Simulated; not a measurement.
# ZrAu: one candidate of a structure search

The task: take a trial cell of ZrAu to zero force and stress.

Program: an electronic-structure code. Level of theory: DFT PBE, scalar-relativistic, plane waves, PAW. These are calculated values, not measurements.

## Step 1: The structure to begin with

It takes space group P6/mmm (No. 191, hexagonal). The conventional cell has a = 3.491 Å, b = 3.491 Å, c = 4.490 Å, α = 90.00°, β = 90.00°, γ = 120.00°. Around Zr (site symmetry 6/mmm) lie 2 Au at 2.25 Å. Au (site symmetry 6/mmm) has 2 Zr at 2.25 Å as nearest neighbours.

Structure file:

```cif
data_structure
_symmetry_space_group_name_H-M 'P 1'
_symmetry_Int_Tables_number 1
_cell_length_a 3.4910
_cell_length_b 3.4910
_cell_length_c 4.4903
_cell_angle_alpha 90.000
_cell_angle_beta 90.000
_cell_angle_gamma 120.000
_cell_volume 47.39
loop_
_atom_site_label
_atom_site_type_symbol
_atom_site_fract_x
_atom_site_fract_y
_atom_site_fract_z
_atom_site_occupancy
Zr1 Zr 0.00000 0.00000 0.50000 1
Au1 Au 0.00000 0.00000 0.00000 1
```

A structure generator made this guess: random cell by space group and Wyckoff sites (P6/mmm, No. 191). The dimensions are guesses.

## Step 2: Probe: one point on a coarse mesh

The input, input.yaml:

```yaml
crystal:
  lattice:
    - [3.49098335, 0.0, 0.0]
    - [-1.74549167, 3.02328026, 0.0]
    - [0.0, 0.0, 4.49027131]
  atoms:
    - { symbol: Zr, position: [0.0, 0.0, 0.5] }
    - { symbol: Au, position: [0.0, 0.0, 0.0] }
basis:
  ecutwfc: 420
kpoints:
  mp_grid: { grid: [6, 6, 4] }
hamiltonian:
  xc: pbe
scf:
  occupations: { method: gaussian, width: 0.1 }
  lower_state_search: "off"
output:
  forces: true
  stress: true
  eigenvalues: true
```

Launch:

```bash
$ dft run input.yaml --threads 1 --pin off --max-ram 2048MiB --backend cpu --events-out ev --progress --plain --runs-dir out
```

Output, shortened:

```text
Warning: RAYON_NUM_THREADS=1 ignored (pool sized by the plan → 1); use --threads N
[...]
Pseudopotentials: kind: paw
Pseudopotential: Zr, paw, valence charge 12, recommended cutoff 420 eV (normal), Zr.paw
Pseudopotential: Au, paw, valence charge 19, recommended cutoff 420 eV (normal), Au.paw
Functional definition: PBE
[...]
Crystal: 2 atoms, lattice volume = 47.391 Å³
Basis set: ecut = 420 eV, 945 PW (Γ), exchange–correlation on 48×48×64 points (8 copies of the dense FFT grid, shifted against one another)
Bands: 20, of which v1, the nominal top of the filled ones, is band 16 counted from 1 (15 counted from 0)
Symmetry: 24 space group operations
Space group: P6/mmm (ITA 191), of the structure as read, at distance tolerance 3.6e-5 Å
k-points: 21 of 144
[...]
SCF iter   1: F=—  HF=-17329.274461 eV  |F-HF|=—  |Δ(HF+E_count)|=         —  Δρ=9.47e-3  dr2=4.77e-2  ethr=1.77e-3  ⟨swp⟩=5.2  Hψ=1792  notcnv=0
[...]
SCF iter   7: F=-17329.261438 eV  HF=-17329.261438 eV  |F-HF|=2.06e-9  |Δ(HF+E_count)|=   5.55e-8  Δρ=4.56e-6  dr2=1.41e-8  ethr=3.23e-10  ⟨swp⟩=5.3  Hψ=1555  notcnv=0
[...]
SCF converged after 7 iterations
Free energy (F): -17329.261438 eV
[...]
E sigma→0 (E₀):  -17329.254685 eV
Entropy (-TS):   -0.013505 eV (-6.752 meV/atom)
Fermi energy:    13.986763 eV
[...]
--- Forces (eV/Å), atoms counted from 1 ---
  atom   1  Zr     0.00000000    -0.00000000     0.00000000
  atom   2  Au    -0.00000000    -0.00000000     0.00000000
[...]
--- Stress (GPa, compression-positive) ---
      -10.129706       0.000000       0.000000
        0.000000     -10.129706       0.000000
        0.000000       0.000000     105.518134
  P = ⅓ Tr σ = 28.4196 GPa (284.196 kbar)
--- Band table (eV; the first three rows and the last of 21) ---
  k-point 0: bands = ["-92.9530", "-45.1715", "-44.0663", "-44.0663", "-35.5437", "-14.0544", "-13.2225", "-13.2225", "5.6765", "7.1482", "7.5308", "7.5308", "9.0361", "9.0361", "12.5277", "15.0985", "15.0985", "16.1796", "18.0487", "18.0487"]
[...]
```

Run time: 1.1 s. Hardware: 1 thread of Arm Neoverse V2, shared host; peak memory 0.3 GiB.

From the probe: pressure 28.4 GPa, largest force 0.00 eV/Å, gap on this mesh none (metal). A cheap, loose relaxation comes first.

## Step 3: Coarse relaxation

Changes to input.yaml since step 2:

```diff
@@ -21 +21,6 @@
   eigenvalues: true
+relax:
+  adjacent_minimum: "off"
+  f_tol: 0.04
+  max_steps: 70
+  cell: { stress_tol: 0.4 }
```

Launch:

```bash
$ dft run input.yaml --threads 1 --pin off --max-ram 2048MiB --backend cpu --events-out ev --progress --plain --runs-dir out
```

Output:

```text
Warning: RAYON_NUM_THREADS=1 ignored (pool sized by the plan → 1); use --threads N
Engine: dft, aarch64-unknown-linux-gnu
Pseudopotentials: kind: paw
Pseudopotential: Zr, paw, valence charge 12, recommended cutoff 420 eV (normal), Zr.paw
Pseudopotential: Au, paw, valence charge 19, recommended cutoff 420 eV (normal), Au.paw
Functional definition: PBE
  parameter kappa = 0.804
  parameter beta = 0.06672455060314922
  exchange = pbe_x(kappa = kappa, mu = beta*pi^2/3)
  correlation = pbe_c(beta = beta)
Crystal: 2 atoms, lattice volume = 47.391 Å³
Basis set: ecut = 420 eV, 945 PW (Γ), exchange–correlation on 48×48×64 points (8 copies of the dense FFT grid, shifted against one another)
Bands: 20, of which v1, the nominal top of the filled ones, is band 16 counted from 1 (15 counted from 0)
Symmetry: 24 space group operations
Space group: P6/mmm (ITA 191), of the structure as read, at distance tolerance 3.6e-5 Å
k-points: 21 of 144
Non-local potential: Zr, projectors of the file, l = 0: 3, l = 1: 2, l = 2: 2, l = 3: 2
Non-local potential: Au, projectors of the file, l = 0: 3, l = 1: 2, l = 2: 2, l = 3: 1
PAW form: soft (Blöchl's): semilocal exchange-correlation on the pseudo side does not see the compensation charge
PAW one-centre angular grid: Zr, 590 points (default); XC on 64 Gauss nodes
PAW one-centre angular grid: Au, 590 points (default); XC on 64 Gauss nodes
Initial density: superposition of atomic densities (neutral atoms: chi_scale 0, normalization atom), corrected by the library's trained network
Initial wavefunctions: pseudopotential atomic-orbital guess
Functional: x = pbe(κ = 0.804, μ = 0.2195149727645171), c = pbe(β = 0.06672455060314922)
SCF iter   1: F=—  HF=-17329.274461 eV  |F-HF|=—  |Δ(HF+E_count)|=         —  Δρ=9.47e-3  dr2=4.77e-2  ethr=1.77e-3  ⟨swp⟩=5.2  Hψ=1792  notcnv=0
preconditioner: auto → Kerker (q_TF=auto, 2.542 Å⁻¹)  [metal: Δε(μ)=0.013 eV  Ē_g=6.772 eV  σ=0.100 eV  W_gap=0.08  n_scr=20 (ndim 8)  ℏωp=20.9 eV  f_vac=0.000  D(μ)=2.47/eV (n_scr^D=22)]
SCF iter   2: F=—  HF=-17329.264816 eV  |F-HF|=—  |Δ(HF+E_count)|=   9.65e-3  Δρ=4.58e-3  dr2=1.24e-2  ethr=1.54e-4  ⟨swp⟩=1.1  Hψ=601  notcnv=0
SCF iter   3: F=—  HF=-17329.261411 eV  |F-HF|=—  |Δ(HF+E_count)|=   3.41e-3  Δρ=7.95e-4  dr2=2.29e-4  ethr=3.99e-5  ⟨swp⟩=2.6  Hψ=626  notcnv=0
SCF iter   4: F=—  HF=-17329.261409 eV  |F-HF|=—  |Δ(HF+E_count)|=   1.58e-6  Δρ=2.89e-4  dr2=6.86e-5  ethr=7.38e-7  ⟨swp⟩=2.5  Hψ=746  notcnv=0
SCF iter   5: F=—  HF=-17329.261438 eV  |F-HF|=—  |Δ(HF+E_count)|=   2.92e-5  Δρ=7.35e-5  dr2=3.29e-6  ethr=2.21e-7  ⟨swp⟩=2.1  Hψ=527  notcnv=0
SCF iter   6: F=—  HF=-17329.261438 eV  |F-HF|=—  |Δ(HF+E_count)|=   2.01e-7  Δρ=2.01e-5  dr2=3.36e-7  ethr=1.06e-8  ⟨swp⟩=2.0  Hψ=614  notcnv=0
SCF iter   7: F=-17329.261438 eV  HF=-17329.261438 eV  |F-HF|=2.06e-9  |Δ(HF+E_count)|=   5.55e-8  Δρ=4.56e-6  dr2=1.41e-8  ethr=3.23e-10  ⟨swp⟩=5.3  Hψ=1555  notcnv=0
SCF 1 converged in 7 iterations: F = -17329.261438 eV  dr2 = 1.41e-8
relax step   1: F+E_penalty+E_count = -17329.26143788 eV  Δ(F+E_penalty+E_count) = +0.000e0 eV  max|allowed force component| = 7.100e-30 eV/Å  Δτ_max = 0.0000 Å  P = +28.420 GPa  Ω = 47.391 Å³  (7 SCF iters, dr2 threshold 1.00e-7 eV, accepted)
Crystal: 2 atoms, lattice volume = 49.086 Å³
Initial density: handed on by an earlier stage of this run
Initial wavefunctions: those handed on with the density
iter 1 solved again at ethr=3.10e-4 eV; its pass at ethr=3.10e-3 eV (dr2=9.62e-2 eV) is discarded
SCF iter   1: F=—  HF=-17330.515460 eV  |F-HF|=—  |Δ(HF+E_count)|=         —  Δρ=8.40e-3  dr2=9.66e-2  ethr=3.10e-4  ⟨swp⟩=1.0  Hψ=2265  notcnv=0
preconditioner: auto → Kerker (q_TF=auto, 2.527 Å⁻¹)  [metal: Δε(μ)=0.057 eV  Ē_g=6.368 eV  σ=0.100 eV  W_gap=0.31  n_scr=20 (ndim 8)  ℏωp=20.5 eV  f_vac=0.000  D(μ)=2.05/eV (n_scr^D=22)]
SCF iter   2: F=—  HF=-17330.498953 eV  |F-HF|=—  |Δ(HF+E_count)|=   1.65e-2  Δρ=3.49e-3  dr2=1.36e-2  ethr=3.10e-4  ⟨swp⟩=1.7  Hψ=498  notcnv=0
SCF iter   3: F=—  HF=-17330.496868 eV  |F-HF|=—  |Δ(HF+E_count)|=   2.09e-3  Δρ=1.31e-3  dr2=9.27e-4  ethr=4.38e-5  ⟨swp⟩=1.5  Hψ=509  notcnv=0
SCF iter   4: F=—  HF=-17330.496777 eV  |F-HF|=—  |Δ(HF+E_count)|=   9.05e-5  Δρ=3.13e-4  dr2=1.27e-4  ethr=2.99e-6  ⟨swp⟩=2.2  Hψ=773  notcnv=0
SCF iter   5: F=—  HF=-17330.496791 eV  |F-HF|=—  |Δ(HF+E_count)|=   1.37e-5  Δρ=1.05e-4  dr2=5.07e-6  ethr=4.09e-7  ⟨swp⟩=1.9  Hψ=446  notcnv=0
SCF iter   6: F=—  HF=-17330.496792 eV  |F-HF|=—  |Δ(HF+E_count)|=   1.30e-6  Δρ=2.20e-5  dr2=2.02e-7  ethr=1.63e-8  ⟨swp⟩=2.6  Hψ=675  notcnv=0
SCF iter   7: F=-17330.496792 eV  HF=-17330.496792 eV  |F-HF|=5.58e-9  |Δ(HF+E_count)|=   8.85e-8  Δρ=5.85e-6  dr2=1.12e-8  ethr=6.45e-10  ⟨swp⟩=4.9  Hψ=1524  notcnv=0
SCF 2 converged in 7 iterations: F = -17330.496792 eV  dr2 = 1.12e-8
relax step   2: F+E_penalty+E_count = -17330.49679232 eV  Δ(F+E_penalty+E_count) = -1.235e0 eV  max|allowed force component| = 3.287e-32 eV/Å  Δτ_max = 0.0000 Å  P = +14.703 GPa  Ω = 49.086 Å³  energy of the carried Pulay correction = -1.229e-3 eV  (7 SCF iters, dr2 threshold 2.00e-7 eV, accepted)
Crystal: 2 atoms, lattice volume = 49.041 Å³
Basis set: ecut = 420 eV, 929 PW (Γ), exchange–correlation on 48×48×64 points (8 copies of the dense FFT grid, shifted against one another)
iter 1 solved again at ethr=4.48e-4 eV; its pass at ethr=3.10e-3 eV (dr2=1.39e-1 eV) is discarded
SCF iter   1: F=—  HF=-17331.355241 eV  |F-HF|=—  |Δ(HF+E_count)|=         —  Δρ=1.07e-2  dr2=1.38e-1  ethr=4.48e-4  ⟨swp⟩=1.0  Hψ=2238  notcnv=0
preconditioner: auto → Kerker (q_TF=auto, 2.528 Å⁻¹)  [metal: Δε(μ)=0.034 eV  Ē_g=5.843 eV  σ=0.100 eV  W_gap=0.19  n_scr=20 (ndim 8)  ℏωp=20.5 eV  f_vac=0.000  D(μ)=3.06/eV (n_scr^D=34)]
SCF iter   2: F=—  HF=-17331.337458 eV  |F-HF|=—  |Δ(HF+E_count)|=   1.78e-2  Δρ=4.84e-3  dr2=2.36e-2  ethr=4.44e-4  ⟨swp⟩=1.2  Hψ=426  notcnv=0
preconditioner: auto → Resta (q_TF=auto, 2.528 Å⁻¹)  ε∞=13.0  [insulator: Δε(μ)=0.141 eV  Ē_g=5.936 eV  σ=0.100 eV  W_gap=0.53  n_scr=20 (ndim 8)  ℏωp=20.5 eV  f_vac=0.000  D(μ)=3.60/eV (n_scr^D=34)  ε∞_Penn≈13.0]
SCF iter   3: F=—  HF=-17331.333133 eV  |F-HF|=—  |Δ(HF+E_count)|=   4.32e-3  Δρ=1.32e-3  dr2=1.62e-3  ethr=7.61e-5  ⟨swp⟩=1.2  Hψ=505  notcnv=0
SCF iter   4: F=—  HF=-17331.332843 eV  |F-HF|=—  |Δ(HF+E_count)|=   2.90e-4  Δρ=4.54e-4  dr2=1.04e-4  ethr=5.22e-6  ⟨swp⟩=1.4  Hψ=481  notcnv=0
SCF iter   5: F=—  HF=-17331.332849 eV  |F-HF|=—  |Δ(HF+E_count)|=   6.37e-6  Δρ=1.03e-4  dr2=6.49e-6  ethr=3.36e-7  ⟨swp⟩=2.7  Hψ=642  notcnv=0
SCF iter   6: F=—  HF=-17331.332850 eV  |F-HF|=—  |Δ(HF+E_count)|=   6.34e-7  Δρ=4.23e-5  dr2=1.36e-6  ethr=2.09e-8  ⟨swp⟩=2.6  Hψ=610  notcnv=0
SCF iter   7: F=-17331.332849 eV  HF=-17331.332849 eV  |F-HF|=4.42e-9  |Δ(HF+E_count)|=   1.63e-7  Δρ=8.41e-6  dr2=3.23e-8  ethr=6.45e-10  ⟨swp⟩=3.8  Hψ=1536  notcnv=0
SCF 3 converged in 7 iterations: F = -17331.332849 eV  dr2 = 3.23e-8
relax step   3: F+E_penalty+E_count = -17331.33284936 eV  Δ(F+E_penalty+E_count) = -8.361e-1 eV  max|allowed force component| = 7.396e-32 eV/Å  Δτ_max = 0.0000 Å  P = +5.979 GPa  Ω = 49.041 Å³  energy of the carried Pulay correction = -1.947e-3 eV  (7 SCF iters, dr2 threshold 2.00e-7 eV, accepted)
[... from here on, the SCF cycles and remarks between the steps are left out ...]
relax step   4: F+E_penalty+E_count = -17331.95832288 eV  Δ(F+E_penalty+E_count) = -6.255e-1 eV  max|allowed force component| = 3.698e-32 eV/Å  Δτ_max = 0.0000 Å  P = +2.564 GPa  Ω = 46.278 Å³  energy of the carried Pulay correction = -1.800e-3 eV  (7 SCF iters, dr2 threshold 2.00e-7 eV, accepted)
relax step   5: F+E_penalty+E_count = -17332.20663831 eV  Δ(F+E_penalty+E_count) = -2.483e-1 eV  max|allowed force component| = 3.287e-32 eV/Å  Δτ_max = 0.0000 Å  P = -2.061 GPa  Ω = 46.536 Å³  energy of the carried Pulay correction = -2.636e-3 eV  (6 SCF iters, dr2 threshold 2.00e-7 eV, accepted)
relax step   6: F+E_penalty+E_count = -17332.40613117 eV  Δ(F+E_penalty+E_count) = -1.995e-1 eV  max|allowed force component| = 4.930e-32 eV/Å  Δτ_max = 0.0000 Å  P = +1.601 GPa  Ω = 42.703 Å³  energy of the carried Pulay correction = -1.742e-3 eV  (7 SCF iters, dr2 threshold 2.00e-7 eV, accepted)
relax step   7: F+E_penalty+E_count = -17332.42395116 eV  Δ(F+E_penalty+E_count) = -1.782e-2 eV  max|allowed force component| = 3.698e-32 eV/Å  Δτ_max = 0.0000 Å  P = +1.618 GPa  Ω = 42.292 Å³  energy of the carried Pulay correction = -1.974e-3 eV  (6 SCF iters, dr2 threshold 2.00e-7 eV, accepted)
relax step   8: F+E_penalty+E_count = -17332.42637263 eV  Δ(F+E_penalty+E_count) = -2.421e-3 eV  max|allowed force component| = 8.217e-32 eV/Å  Δτ_max = 0.0000 Å  P = -0.410 GPa  Ω = 43.057 Å³  energy of the carried Pulay correction = -2.365e-3 eV  (6 SCF iters, dr2 threshold 2.00e-7 eV, accepted)
relax step   9: F+E_penalty+E_count = -17332.42668421 eV  Δ(F+E_penalty+E_count) = -3.116e-4 eV  max|allowed force component| = 1.643e-31 eV/Å  Δτ_max = 0.0000 Å  P = +0.012 GPa  Ω = 42.903 Å³  energy of the carried Pulay correction = -2.274e-3 eV  (5 SCF iters, dr2 threshold 2.00e-7 eV, accepted)
relax step  10: F+E_penalty+E_count = -17332.45988875 eV  Δ(F+E_penalty+E_count) = -3.320e-2 eV  max|allowed force component| = 2.979e-32 eV/Å  Δτ_max = 0.0000 Å  P = +1.192 GPa  Ω = 42.903 Å³  stress off target by 3.46e0 GPa  SCF on the basis re-selected at this cell (its energy is not comparable with the rows above)  (6 SCF iters)
relax step  11: F+E_penalty+E_count = -17332.46963929 eV  Δ(F+E_penalty+E_count) = -9.751e-3 eV  max|allowed force component| = 1.643e-32 eV/Å  Δτ_max = 0.0000 Å  P = +0.323 GPa  Ω = 43.233 Å³  energy of the carried Pulay correction = -8.133e-5 eV  (6 SCF iters, dr2 threshold 2.00e-7 eV, accepted)
relax step  12: F+E_penalty+E_count = -17332.47452268 eV  Δ(F+E_penalty+E_count) = -4.883e-3 eV  max|allowed force component| = 5.136e-33 eV/Å  Δτ_max = 0.0000 Å  P = +0.206 GPa  Ω = 43.352 Å³  energy of the carried Pulay correction = -1.162e-4 eV  (6 SCF iters, dr2 threshold 2.00e-7 eV, accepted)
iter 1 solved again at ethr=7.59e-9 eV; its pass at ethr=3.10e-3 eV (dr2=2.35e-6 eV) is discarded
SCF iter   1: F=—  HF=-17332.474546 eV  |F-HF|=—  |Δ(HF+E_count)|=         —  Δρ=1.97e-4  dr2=5.85e-7  ethr=7.59e-9  ⟨swp⟩=3.5  Hψ=2972  notcnv=0
preconditioner: auto → Kerker (q_TF=auto, 2.580 Å⁻¹)  [metal: Δε(μ)=0.066 eV  Ē_g=6.153 eV  σ=0.100 eV  W_gap=0.35  n_scr=10 (ndim 8)  ℏωp=21.8 eV  f_vac=0.000  D(μ)=2.59/eV (n_scr^D=36)]
SCF iter   2: F=—  HF=-17332.474607 eV  |F-HF|=—  |Δ(HF+E_count)|=   6.11e-5  Δρ=1.00e-4  dr2=1.42e-7  ethr=1.89e-9  ⟨swp⟩=2.2  Hψ=543  notcnv=0
SCF iter   3: F=-17332.474627 eV  HF=-17332.474627 eV  |F-HF|=4.01e-8  |Δ(HF+E_count)|=   2.00e-5  Δρ=4.94e-6  dr2=1.17e-9  ethr=4.13e-12  ⟨swp⟩=3.8  Hψ=1874  notcnv=0
SCF 13 converged in 3 iterations: F = -17332.474627 eV  dr2 = 1.17e-9
relax step  13: F+E_penalty+E_count = -17332.47462700 eV  Δ(F+E_penalty+E_count) = -1.043e-4 eV  max|allowed force component| = 1.479e-31 eV/Å  Δτ_max = 0.0000 Å  P = +0.204 GPa  Ω = 43.352 Å³  stress off target by 2.56e-1 GPa  SCF on the basis re-selected at this cell (its energy is not comparable with the rows above)  (3 SCF iters)
basis re-selected at this cell: Δ(F+E_penalty+E_count) = -1.043e-4 eV, ΔP = -0.002 GPa vs the last step (what re-selecting the basis moved, of the pressure what is left beyond the Pulay correction that the steps carried, after the strain that the cell walked since its last selection, with what the two solves' SCF thresholds leave and, on support functions, any second-order correction that the steps lacked; it is no measure of the basis error at this ecutwfc). This SCF's stress stands 2.56e-1 GPa from its target on what of the cell is left free (relax.cell.stress_tol is 4.00e-1 GPa) and its largest allowed force component is 1.48e-31 eV/Å (relax.f_tol is 4.00e-2 eV/Å): within both
SCF converged after 3 iterations
Free energy (F): -17332.474627 eV
Harris-Foulkes:  -17332.474627 eV  (|F-HF|=4.01e-8)
Internal energy: -17332.461672 eV  (E = F + TS)
E sigma→0 (E₀):  -17332.468150 eV
Entropy (-TS):   -0.012955 eV (-6.477 meV/atom)
Fermi energy:    15.339978 eV
--- Per-component energies (eV) ---
  E_band       = -388.698368
  E_kinetic    = 937.765059
  E_local      = -3012.885431  (includes V_loc(G=0)·N_el)
  E_nonlocal   = 155.357706
  E_hartree    = 1219.412343
  E_xc         = -389.103968
  E_vxc        = -465.412278  (∫ρ·V_xc dr)
  E_paw        = -12660.933817  (= ΣΔE_a)
  E_vpaw       = -442.350240  (= ΣTr[D̂ρ^β])
  E_aug_tail   = 0.001444  (compensation charges beyond the density's cutoff)
  E_ewald      = -3582.075008
  E_smearing   = -0.012955  (= −TS)
  E_closure    = 0.000000  (closes the sum)
  Σ components = -17332.474627   (vs F -17332.474627, Δ=0.00e0)
--- Forces (eV/Å), atoms counted from 1 ---
  atom   1  Zr    -0.00000000     0.00000000     0.00000000
  atom   2  Au     0.00000000    -0.00000000     0.00000000
  max |Σ_I F_I| component: 9.86e-32 eV/Å
--- Stress (GPa, compression-positive) ---
        0.256192       0.000000      -0.000000
       -0.000000       0.256192      -0.000000
       -0.000000      -0.000000       0.099865
  P = ⅓ Tr σ = 0.2041 GPa (2.041 kbar)
--- Band table (eV; the first three rows and the last of 21) ---
  k-point 0: bands = ["-90.2470", "-41.7830", "-41.5676", "-41.5676", "-33.4667", "-11.6280", "-10.6356", "-10.6356", "7.5784", "9.6636", "11.0464", "11.0464", "12.1522", "12.2136", "12.2136", "14.4403", "16.6844", "16.6844", "19.9624", "19.9624"]
  k-point 1: bands = ["-90.2470", "-41.7831", "-41.5676", "-41.5676", "-33.4663", "-11.6352", "-10.6357", "-10.6357", "7.7521", "9.9104", "11.0476", "11.0476", "11.7475", "12.2332", "12.2332", "14.0604", "16.6783", "16.6783", "19.8609", "19.8609"]
  k-point 2: bands = ["-90.2470", "-41.7832", "-41.5676", "-41.5676", "-33.4659", "-11.6423", "-10.6358", "-10.6358", "7.9281", "10.5454", "10.9332", "11.0488", "11.0488", "12.2531", "12.2531", "13.7305", "16.6721", "16.6721", "19.7617", "19.7617"]
  k-point 20: bands = ["-90.2402", "-41.7659", "-41.6633", "-41.6633", "-33.1761", "-11.7413", "-11.7413", "-11.3461", "10.7733", "10.7733", "10.9762", "10.9762", "11.4045", "15.2339", "15.2339", "15.8755", "15.8755", "16.7300", "17.7306", "21.7238"]
--- Relaxed structure (11 steps of the walk, 11 accepted, 2 SCFs on fresh bases) ---
  F+E_penalty+E_count = -17332.47462700 eV   max|allowed force component| = 1.479e-31 eV/Å   (the final SCF, on the basis selected at the relaxed cell)
  cell:  # Å, volume = 43.3520 Å³
    - [2.933716979738523, -2.425938612307061e-9, -8.670193455265658e-33]
    - [-1.466858487768337, 2.5406734331802876, 1.1414641201719205e-32]
    - [-5.576010685932709e-33, 1.0514763007758821e-32, 5.8162420304658315]
  atoms:
    - { symbol: Zr, position: [4.271952107867486e-35, 1.3271525706008096e-36, 0.5] }
    - { symbol: Au, position: [-4.2719521078674967e-35, -1.3271525706008033e-36, -6.562125766207211e-37] }
```

Run time: 14 s. Hardware: 1 thread of Arm Neoverse V2, shared host; peak memory 0.32 GiB.

Relaxation path:

| step | E - E(step 1) (eV/cell) | largest force component (eV/Å) | pressure (GPa) | volume (Å³) |
| --- | --- | --- | --- | --- |
| 1 | 0.0000 | 0.0000 | 28.42 | 47.39 |
| 2 | -1.2354 | 0.0000 | 14.70 | 49.09 |
| 3 | -2.0714 | 0.0000 | 5.98 | 49.04 |
| 4 | -2.6969 | 0.0000 | 2.56 | 46.28 |
| 5 | -2.9452 | 0.0000 | -2.06 | 46.54 |
| 6 | -3.1447 | 0.0000 | 1.60 | 42.70 |
| 7 | -3.1625 | 0.0000 | 1.62 | 42.29 |
| 8 | -3.1649 | 0.0000 | -0.41 | 43.06 |
| 9 | -3.1652 | 0.0000 | 0.01 | 42.90 |
| 10 | -3.1985 | 0.0000 | 1.19 | 42.90 |
| 11 | -3.2082 | 0.0000 | 0.32 | 43.23 |
| 12 | -3.2131 | 0.0000 | 0.21 | 43.35 |
| 13 | -3.2132 | 0.0000 | 0.20 | 43.35 |

Step 1 is the start. Steps 10, 13 each repeat the geometry before them on a plane-wave basis chosen anew, so the energy can jump there without any move.

|  | before | after | change |
| --- | --- | --- | --- |
| a (Å) | 3.491 | 2.934 | -16.0 % |
| b (Å) | 3.491 | 2.934 | -16.0 % |
| c (Å) | 4.490 | 5.816 | +29.5 % |
| volume (Å³/atom) | 23.70 | 21.68 | -8.5 % |
| shortest distance (Å) | 2.245 | 2.908 | +29.5 % |
| space group (0.01 Å) | P6/mmm | P6/mmm | same |

Forces and stress were held to the start's 24 operations: a distortion of lower symmetry was not tested.

(Part 1 of 2 ends here.)
